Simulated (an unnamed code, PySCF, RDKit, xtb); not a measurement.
**Which structure has the formula Si2CCl?**

Task: start from the formula Si2CCl (odd number of electrons), draw up candidate structures, narrow them down in stages, and characterise the one that lies lowest at 298.15 K.

The funnel: GFN2-xTB relaxations, single points with a density functional, relaxations at PBE0-D3(BJ)/def2-SVP, harmonic vibrations, and a last energy at a higher level. All values are calculated.

### 1 Candidates

All bonding patterns within simple valence rules are listed by program: one Lewis structure each, at most two rings and one unusual centre or charged pair. O–O, O–halogen and N–halogen bonds and N–N–N chains are not drawn. That gives 4 candidates.

```tsv
label	SMILES	spin
c168	ClC1=[Si]=[Si]1	doublet
c595	[C]#[Si][Si]Cl	doublet
c642	[Si]=C=[Si]Cl	doublet
c937	[Si]=[Si]=[C]Cl	doublet
```

Candidates are built by distance geometry, with a force field where one applies, in up to four conformers (letters a to d). 6 starts with atoms placed at random are added, to find patterns that the rules miss.

Q: Predict the outcome of this search (final energies at CCSD(T)/def2-SVP + MP2/def2-TZVPP - MP2/def2-SVP).

| quantity | value |
| --- | --- |
| lowest structure found | [Si]=C=[Si]Cl, doublet, Cs |
| next finalist | [Cl][C]1[Si][Si]1 ‡, doublet, 10.7 kcal/mol higher in G |
| share at equilibrium, among the finalists | 100.0 % |
| harmonic wavenumbers, lowest and highest (PBE0-D3(BJ)/def2-SVP) | 62 and 1356 cm⁻¹ |
| rotational constants, same geometry | 0.881, 0.04096, 0.03914 cm⁻¹ |
| dipole moment (PBE0/def2-TZVPD) | 0.96 D |
| HOMO energy (highest over α and β) (PBE0/def2-TZVPD) | -6.73 eV |
| LUMO energy (lowest over α and β) (PBE0/def2-TZVPD) | -3.99 eV |
| lowest excitation (TD-CAM-B3LYP/def2-SVPD) | 1.55 eV (f = 0.000) |
| strongest of the states computed, same level | 1.61 eV (f = 0.020) |
| vertical ionisation energy (to the singlet cation) | 8.61 eV |
| vertical electron affinity | 2.39 eV |
| vertical quartet less doublet | +2.20 eV |

The lowest structure found is `[Si]=C=[Si]Cl`. Among the finalists first place is clear (10.7 kcal/mol); structures outside the list aren't covered. GFN2-xTB, HF/STO-3G, r2SCAN-D4/def2-SVP, PBE0-D3(BJ)/def2-SVP, HF/def2-SVP and MP2/def2-SVP already put its bonding pattern lowest among the structures in one piece. The stability test raises a flag; for an open shell a flag towards a general spinor solution can be the free rotation of the spin. The search is not exhaustive (a finite list of starts, one conformer a finalist), so a lower isomer can't be ruled out.

‡ marks the bonded skeleton alone, with all bonds drawn single: no Lewis structure was assigned that passes a check against the bond lengths.
